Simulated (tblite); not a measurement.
# IPEA1-xTB run of HfNH2ClF2 (SMILES [NH2][Hf]([F])([F])[Cl])

Aim: the vertical ionisation energy of HfNH2ClF2 at IPEA1-xTB, from 2 runs. 

Program for the calculation: tblite 0.8.0.

4 further runs of the same task are left out: 4 set aside as unsound or not needed.

**1. The molecule**

HfNH2ClF2: 7 atoms, total charge 0, spin state singlet. SMILES: `[NH2][Hf]([F])([F])[Cl]`. The coordinates come from a PBE0-D4/def2-TZVP relaxation. This is one conformer, not always the lowest.

Bond lengths: N1–Hf2 2.008 Å, Hf2–F3 1.900 Å, Hf2–F4 1.900 Å, Hf2–Cl5 2.358 Å, N1–H6 1.011 Å, N1–H7 1.011 Å. Angles: N1–Hf2–F3 107.2°, N1–Hf2–F4 107.2°, N1–Hf2–Cl5 110.1°, F3–Hf2–F4 113.6°, F3–Hf2–Cl5 109.3°, F4–Hf2–Cl5 109.4°, Hf2–N1–H6 125.6°, Hf2–N1–H7 125.6°, H6–N1–H7 108.9°.

**2. Energy and forces at IPEA1-xTB**

Input file run.py:

```python
import json
import numpy as np
from ase import Atom, Atoms
from tblite.ase import TBLite
from ase.units import kJ, mol as mol_
from ase.units import Debye

atoms = Atoms([
    Atom("N", (1.203200, 0.016300, 0.364800)),
    Atom("Hf", (-0.738700, -0.077000, -0.136900)),
    Atom("F", (-1.733200, 0.583000, 1.341700)),
    Atom("F", (-1.121700, -1.888800, -0.563100)),
    Atom("Cl", (-1.155000, 1.274500, -2.023700)),
    Atom("H", (1.930200, -0.594300, 0.017300)),
    Atom("H", (1.615000, 0.686300, 0.999900)),
])
start = atoms.get_positions()

atoms.calc = TBLite(method="IPEA1-xTB", accuracy=0.1, spin_polarization=1.0)
print(f"Energy: {atoms.get_potential_energy() / (kJ / mol_):.6f} kJ/mol")
print(f"Dipole: {np.linalg.norm(atoms.get_dipole_moment()) / Debye:.4f} D")
for a, q in zip(atoms, atoms.get_charges()):
    print(f"{a.symbol}{a.index + 1} {q:+.4f}")
print("Forces (eV/angstrom):")
for a, F in zip(atoms, atoms.get_forces()):
    print(f"{a.symbol:<2} {F[0]:11.6f} {F[1]:11.6f} {F[2]:11.6f}")
json.dump(dict(energy=atoms.get_potential_energy(), forces=atoms.get_forces().tolist(), dipole=atoms.get_dipole_moment().tolist(), charges=atoms.get_charges().tolist(),
               symbols=atoms.get_chemical_symbols(), start=start.tolist(), final=atoms.positions.tolist()), open("results.json", "w"))
```

The run is started by

```bash
$ python run.py
```

The program printed:

```text
------------------------------------------------------------
  cycle        total energy    energy error   density error
------------------------------------------------------------
      1     -20.21595349863  -2.0303487E+01   6.2355660E-01
      2     -20.42268380311  -2.0673030E-01   4.4326927E-01
      3     -20.93777439692  -5.1509059E-01   3.5892633E-01
      4     -21.34336983897  -4.0559544E-01   1.2072164E-01
      5     -21.42134112599  -7.7971287E-02   5.8318271E-02
      6     -21.41675922931   4.5818967E-03   5.5137013E-02
      7     -21.43009500739  -1.3335778E-02   1.9264880E-02
      8     -21.43001698426   7.8023126E-05   1.8465800E-02
      9     -21.43127224561  -1.2552613E-03   5.2591126E-03
     10     -21.43133789352  -6.5647916E-05   3.4994758E-03
     11     -21.43138593219  -4.8038663E-05   1.1271227E-03
     12     -21.43138999529  -4.0631054E-06   4.3594340E-04
     13     -21.43139077158  -7.7629135E-07   2.3742618E-05
     14     -21.43139077318  -1.5931754E-09   1.0840769E-05
     15     -21.43139077376  -5.8604854E-10   1.5668285E-06
------------------------------------------------------------

 total:                                   0.025 sec
Energy: -56268.108735 kJ/mol
Dipole: 4.8086 D
N1 -0.4017
Hf2 +1.0925
F3 -0.3712
F4 -0.3711
Cl5 -0.3204
H6 +0.1859
H7 +0.1859
Forces (eV/angstrom):
N    -1.620699   -0.073419   -0.434991
Hf   -1.028847    0.012226   -0.346957
F     0.739159   -0.504955   -1.185215
F     0.260616    1.430546    0.306147
Cl    0.131717   -0.885086    1.190558
H     0.882257   -0.499624   -0.156671
H     0.635797    0.520312    0.627129
```

Run time: 0.3 s. Hardware: 1 thread of Intel Xeon at 2.70GHz, shared host.

**3. The doublet cation at the same level**

Input file molecule.xyz:

```xyz
7

N      1.203200     0.016300     0.364800
Hf    -0.738700    -0.077000    -0.136900
F     -1.733200     0.583000     1.341700
F     -1.121700    -1.888800    -0.563100
Cl    -1.155000     1.274500    -2.023700
H      1.930200    -0.594300     0.017300
H      1.615000     0.686300     0.999900
```

Input file run.py:

```python
# IPEA1-xTB energy and gradient with ASE
import json
import numpy as np
from ase.io import read
from tblite.ase import TBLite
from ase.units import kcal, mol as mol_
from ase.units import Debye

mol = read("molecule.xyz")
start = mol.get_positions()

mol.calc = TBLite(
    method="IPEA1-xTB",
    charge=1,
    multiplicity=2,
    accuracy=0.1,
    spin_polarization=1.0,
)
print(f"Potential energy: {mol.get_potential_energy() / (kcal / mol_):.6f} kcal/mol")
print(f"Dipole: {np.linalg.norm(mol.get_dipole_moment()) / Debye:.4f} D")
print("Charges:", np.round(mol.get_charges(), 4))
print("Forces (eV/angstrom):")
for a, F in zip(mol, mol.get_forces()):
    print(f"{a.symbol:<2} {F[0]:11.6f} {F[1]:11.6f} {F[2]:11.6f}")
json.dump(dict(energy=mol.get_potential_energy(), forces=mol.get_forces().tolist(), dipole=mol.get_dipole_moment().tolist(), charges=mol.get_charges().tolist(),
               symbols=mol.get_chemical_symbols(), start=start.tolist(), final=mol.positions.tolist()), open("results.json", "w"))
```

The run is started by

```bash
$ python run.py
```

The program printed:

```text
------------------------------------------------------------
  cycle        total energy    energy error   density error
------------------------------------------------------------
      1     -19.42930562368  -1.9516839E+01   6.3660188E-01
      2     -19.98443184622  -5.5512622E-01   4.4394887E-01
      3     -20.36670491762  -3.8227307E-01   3.5672260E-01
      4     -20.78793933384  -4.2123442E-01   1.9823886E-01
      5     -20.84347039114  -5.5531057E-02   1.5842448E-01
      6     -20.68759626008   1.5587413E-01   1.7844434E-01
      7     -20.82713098450  -1.3953472E-01   1.0257835E-01
      8     -20.87205167726  -4.4920693E-02   7.2167626E-02
      9     -20.88437429226  -1.2322615E-02   1.6647254E-02
     10     -20.88368541753   6.8887473E-04   2.2193551E-02
     11     -20.88291129359   7.7412394E-04   2.5087173E-02
     12     -20.88467193584  -1.7606423E-03   5.5658195E-03
     13     -20.88474838165  -7.6445802E-05   1.9847410E-03
     14     -20.88475313817  -4.7565229E-06   1.4750373E-03
     15     -20.88475800010  -4.8619314E-06   6.2978065E-04
     16     -20.88475904359  -1.0434942E-06   5.1456173E-05
     17     -20.88475905345  -9.8587698E-09   1.4423958E-05
     18     -20.88475905217   1.2871624E-09   2.3519795E-05
     19     -20.88475905365  -1.4832402E-09   1.1463302E-05
     20     -20.88475905402  -3.7582382E-10   2.2241455E-06
     21     -20.88475905404  -1.2363444E-11   4.0493593E-07
------------------------------------------------------------

 total:                                   0.017 sec
Potential energy: -13105.384166 kcal/mol
Dipole: 4.2902 D
Charges: [-0.2266  1.2309 -0.2783 -0.2784  0.0173  0.2676  0.2676]
Forces (eV/angstrom):
N    -0.144024    0.063312   -0.138854
Hf   -3.081798   -0.364468   -0.515922
F     1.034898   -0.697861   -1.544770
F     0.393784    1.893556    0.452137
Cl    0.194063   -0.878978    1.202529
H     0.933796   -0.554597   -0.147701
H     0.669280    0.539037    0.692582
```

It took 0.83 s on 1 thread of Intel Xeon at 2.70GHz, shared host.

**4. Summary of results**

Level: IPEA1-xTB.

| quantity | value |
| --- | --- |
| singlet HfNH2ClF2: total energy | -21.43139 Eh |
| singlet HfNH2ClF2: dipole moment | 4.81 D |
| singlet HfNH2ClF2: largest force on an atom | 1.680 eV/Å |
| doublet cation: total energy | -20.88476 Eh |
| doublet cation: largest force on an atom | 3.146 eV/Å |
| vertical ionisation energy (to the doublet cation) | 14.875 eV |

What this shows: The vertical ionisation energy comes to 14.87 eV (1435 kJ/mol). The largest force (singlet HfNH2ClF2) is 1.68 eV/Å: the shape isn't a stationary point for this species at this level. xTB total energies overstate such differences by several eV unless an empirical shift is taken off; none is applied here. Mulliken charges (doublet cation) run from -0.28 on F4 to +1.23 on Hf2.
